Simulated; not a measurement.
# BiF3 (Fm-3m): bands and what follows from them, part 2 of 2

What do the bands of BiF3 (Fm-3m) imply? The runs give effective masses and transport coefficients.

DFT r²SCAN, scalar-relativistic, plane waves, PAW. Earlier steps stand in the parts before.

## (6) States of the whole zone by energy, transport at constant relaxation time

Input file input.yaml:

```yaml
crystal:
  lattice:
    - [0.0, 2.8926488408, 2.8926488408]
    - [2.8926488408, 0.0, 2.8926488408]
    - [2.8926488408, 2.8926488408, 0.0]
  atoms:
    - { symbol: Bi, position: [0.0, 0.0, 0.0] }
    - { symbol: F, position: [0.5, 0.5, 0.5] }
    - { symbol: F, position: [0.25, 0.25, 0.25] }
    - { symbol: F, position: [0.75, 0.75, 0.75] }
basis:
  ecutwfc: 500
  ecutrho_ratio: 4
kpoints:
  mp_grid: { grid: [10, 10, 10] }
hamiltonian:
  xc: r2scan
scf:
  occupations: { method: gaussian, width: 0.05 }
output:
  forces: true
  stress: true
  eigenvalues: true
  states_by_energy: { minimum_broadening: 0.05 }
```

Started as:

```sh
dft run input.yaml --threads 4 --pin off --max-ram 9216MiB --backend cpu --events-out ev --progress --plain --runs-dir out
```

The program printed:

```text
Warning: RAYON_NUM_THREADS=4 ignored (pool sized by the plan → 4); use --threads N
Engine: dft, aarch64-unknown-linux-gnu
Pseudopotentials: kind: paw
Pseudopotential: Bi, paw, valence charge 15, recommended cutoff 500 eV (meta_gga), Bi.paw
Pseudopotential: F, paw, valence charge 7, recommended cutoff 500 eV (meta_gga), F.paw
Functional definition: r2SCAN
  parameter k0 = 0.174
  parameter k1 = 0.065
  parameter a1 = 4.9479
  exchange = r2scan_x(k0 = k0, k1 = k1, a1 = a1)
  correlation = r2scan_c
Crystal: 4 atoms, lattice volume = 48.408 Å³
Basis set: ecut = 500 eV, 1243 PW (Γ), exchange–correlation on 120×120×120 points (64 copies of the dense FFT grid, shifted against one another)
Bands: 22, of which v1, the nominal top of the filled ones, is band 18 counted from 1 (17 counted from 0)
Symmetry: 48 space group operations
Space group: Fm-3m (ITA 225), of the structure as read, at distance tolerance 3.6e-5 Å
k-points: 47 of 1000
Non-local potential: Bi, projectors of the file, l = 0: 2, l = 1: 2, l = 2: 2, l = 3: 2
Non-local potential: F, projectors of the file, l = 0: 2, l = 1: 2, l = 2: 1
PAW form: soft (Blöchl's): semilocal exchange-correlation on the pseudo side does not see the compensation charge
PAW frozen core: Bi, regenerated for the run's functional (the file was generated under x = pbe(κ = 0.804, μ = 0.2195149727645171), c = pbe(β = 0.06672455060314922))
PAW frozen core: F, regenerated for the run's functional (the file was generated under x = pbe(κ = 0.804, μ = 0.2195149727645171), c = pbe(β = 0.06672455060314922))
PAW one-centre angular grid: Bi, 590 points (default); XC on 160 Gauss nodes
PAW one-centre angular grid: F, 302 points (default); XC on 160 Gauss nodes
Initial density: superposition of atomic densities (neutral atoms: chi_scale 0, normalization atom), corrected by the library's trained network
Initial wavefunctions: pseudopotential atomic-orbital guess
Functional: x = r2scan, c = r2scan; τ floored in thin density (d = 2e-4 eV/Å³)
SCF iter   1: F=—  HF=-14841.123068 eV  |F-HF|=—  |Δ(HF+E_count)|=         —  Δρ=1.40e-2  dr2=9.93e-2  dr2_τ=1.05e-1  ethr=1.77e-3  ⟨swp⟩=5.9  Hψ=4795  notcnv=0
preconditioner: auto → none  [insulator: Δε(μ)=4.867 eV  Ē_g=20.080 eV  σ=0.050 eV  W_gap=1.00  n_scr=14 (ndim 8)  ℏωp=32.0 eV  f_vac=0.000  D(μ)=0.00/eV (n_scr^D=0)  ε∞_Penn≈3.5]
SCF iter   2: F=—  HF=-14841.149086 eV  |F-HF|=—  |Δ(HF+E_count)|=   2.60e-2  Δρ=9.94e-3  dr2=1.88e-2  dr2_τ=4.28e-3  ethr=2.76e-4  ⟨swp⟩=2.7  Hψ=2209  notcnv=0
SCF iter   3: F=—  HF=-14841.144703 eV  |F-HF|=—  |Δ(HF+E_count)|=   4.38e-3  Δρ=2.73e-3  dr2=1.73e-3  dr2_τ=2.87e-4  ethr=5.23e-5  ⟨swp⟩=2.0  Hψ=1739  notcnv=0
SCF iter   4: F=—  HF=-14841.144633 eV  |F-HF|=—  |Δ(HF+E_count)|=   6.92e-5  Δρ=1.41e-3  dr2=6.56e-4  dr2_τ=5.95e-5  ethr=4.80e-6  ⟨swp⟩=2.2  Hψ=1338  notcnv=0
SCF iter   5: F=—  HF=-14841.144474 eV  |F-HF|=—  |Δ(HF+E_count)|=   1.59e-4  Δρ=2.06e-4  dr2=1.24e-5  dr2_τ=1.31e-6  ethr=1.82e-6  ⟨swp⟩=2.0  Hψ=1417  notcnv=0
SCF iter   6: F=—  HF=-14841.144480 eV  |F-HF|=—  |Δ(HF+E_count)|=   5.99e-6  Δρ=7.09e-5  dr2=1.62e-6  dr2_τ=1.27e-7  ethr=3.44e-8  ⟨swp⟩=2.1  Hψ=1704  notcnv=0
SCF iter   7: F=-14841.144480 eV  HF=-14841.144480 eV  |F-HF|=3.09e-8  |Δ(HF+E_count)|=   9.94e-8  Δρ=1.40e-5  dr2=6.09e-8  dr2_τ=3.87e-9  ethr=2.78e-10  ⟨swp⟩=3.8  Hψ=4754  notcnv=0
SCF 1 converged in 7 iterations: F = -14841.144480 eV  dr2 = 6.09e-8
NSCF: frozen V_eff on 8 k-points
SCF converged after 7 iterations
Free energy (F): -14841.144480 eV
Harris-Foulkes:  -14841.144480 eV  (|F-HF|=3.09e-8)
Internal energy: -14841.144480 eV  (E = F + TS)
E sigma→0 (E₀):  -14841.144480 eV
Fermi energy:    10.134078 eV
--- Per-component energies (eV) ---
  E_band       = -130.636859
  E_kinetic    = 921.915019
  E_local      = -2569.497844  (includes V_loc(G=0)·N_el)
  E_nonlocal   = 784.513885
  E_hartree    = 852.717433
  E_xc         = -380.519038
  E_vxc        = -505.860082  (∫ρ·V_xc dr)
  E_paw        = -11295.993957  (= ΣΔE_a)
  E_vpaw       = -502.401433  (= ΣTr[D̂ρ^β])
  E_aug_tail   = 0.002443  (compensation charges beyond the density's cutoff)
  E_vtau       = 35.264316  (kinetic-family band-sum trace: ∫τ·v_τ [+ j·A + Jᵃ·Aᵃ] dr)
  E_ewald      = -3155.063793
  E_core_change = 0.781373  (= ΣΔE_core)
  E_smearing   = -0.000000  (= −TS)
  E_closure    = -0.000000  (closes the sum)
  Σ components = -14841.144480   (vs F -14841.144480, Δ=0.00e0)
--- Forces (eV/Å), atoms counted from 1 ---
  atom   1  Bi    -0.00000000     0.00000000     0.00000000
  atom   2  F      0.00000000     0.00000000     0.00000000
  atom   3  F      0.00000000     0.00000000    -0.00000000
  atom   4  F     -0.00000000     0.00000000     0.00000000
  max |Σ_I F_I| component: 1.16e-17 eV/Å
--- Stress (GPa, compression-positive) ---
       -5.392215       0.000000       0.000000
        0.000000      -5.392215       0.000000
       -0.000000      -0.000000      -5.392215
  P = ⅓ Tr σ = -5.3922 GPa (-53.922 kbar)
--- Band table (eV; the first three rows and the last of 47) ---
  k-point 0: bands = ["-15.4226", "-14.5802", "-14.5802", "-14.5802", "-14.5506", "-14.5506", "-14.4447", "-12.3615", "0.4616", "4.4658", "4.4658", "4.4658", "4.9337", "4.9337", "4.9337", "6.8082", "6.8082", "6.8082", "14.3367", "14.3367", "14.3367", "22.5633"]
  k-point 1: bands = ["-15.3880", "-14.7506", "-14.5782", "-14.5782", "-14.5507", "-14.5507", "-14.2777", "-12.3778", "0.2997", "4.2759", "4.4241", "4.4241", "4.8958", "4.8958", "5.1274", "6.8903", "6.8903", "7.0883", "14.1005", "14.3071", "14.3071", "22.7535"]
  k-point 2: bands = ["-15.3117", "-14.9249", "-14.5742", "-14.5742", "-14.5499", "-14.5499", "-14.0973", "-12.4211", "-0.1117", "4.0418", "4.3338", "4.3338", "4.7916", "4.7916", "5.6099", "7.0905", "7.0905", "7.5149", "13.6230", "14.2422", "14.2422", "23.2542"]
  k-point 46: bands = ["-15.2973", "-15.1621", "-14.6014", "-14.5445", "-14.5392", "-14.1425", "-13.9149", "-12.5738", "-1.4531", "3.2966", "3.4308", "4.1759", "5.5816", "5.6819", "6.0218", "7.2275", "7.5223", "7.8413", "13.6715", "14.3180", "14.8427", "22.5076"]
```

Run time: 5.6 min. Hardware: 4 threads of Arm Neoverse N1, shared host; peak memory 1.1 GiB.

Read off: volume 12.102 Å³/atom, pressure -5.39 GPa, gap on the mesh 4.59 eV.

A script then sums the file of states by energy over Fermi windows, for rigid-band transport at a constant relaxation time τ. Negative carriers are holes, and the chemical potential counts from the run's Fermi level:

| T (K) | electrons added (10¹⁹ cm⁻³) | chemical potential (eV) | σ/τ xx (10²⁰/Ω m s) | Seebeck xx (μV/K) | Lorenz xx (10⁻⁸ V²/K²) |
| --- | --- | --- | --- | --- | --- |
| 600 | 1 | 2.133 | 0.00444 | -477 | 1.82 |
| 600 | -1 | -2.002 | 0.00084 | 686 | 1.88 |
| 600 | 10 | 2.259 | 0.0441 | -283 | 1.85 |
| 600 | -10 | -2.122 | 0.00837 | 488 | 1.88 |
| 600 | 100 | 2.443 | 0.411 | -114 | 2.07 |
| 600 | -100 | -2.246 | 0.0809 | 296 | 1.89 |
| 900 | 1 | 2.003 | 0.00419 | -532 | 1.77 |
| 900 | -1 | -1.798 | 0.000675 | 750 | 1.50 |
| 900 | 10 | 2.187 | 0.0416 | -335 | 1.79 |
| 900 | -10 | -1.976 | 0.00674 | 552 | 1.50 |
| 900 | 100 | 2.417 | 0.391 | -155 | 1.91 |
| 900 | -100 | -2.158 | 0.0662 | 356 | 1.50 |

## (7) Summary of results

What follows sums up all 2 parts.

| quantity | value |
| --- | --- |
| mass at the valence edge, x y z | 1.55 3.81 1.56 |
| mass at the conduction edge, x y z | 0.40 0.75 0.75 |
| largest S²σ/τ along x | at 900 K with 100 × 10¹⁹ cm⁻³ electrons, S = -155 μV/K |

**Reading.** Electrons are lighter than the top holes: the harmonic means over x, y and z are 0.58 and 1.94. Among the cases computed, S²σ/τ along x is largest at 900 K for electron doping of 100 × 10¹⁹ cm⁻³. That is the edge of the range tried, not a located peak. The gap is the Kohn–Sham one, unshifted (where it is too small, thermally excited carriers are overstated). Spin–orbit coupling is left out, though the cell holds Bi; in elements this heavy it can shift levels and gaps by tenths of an eV. 
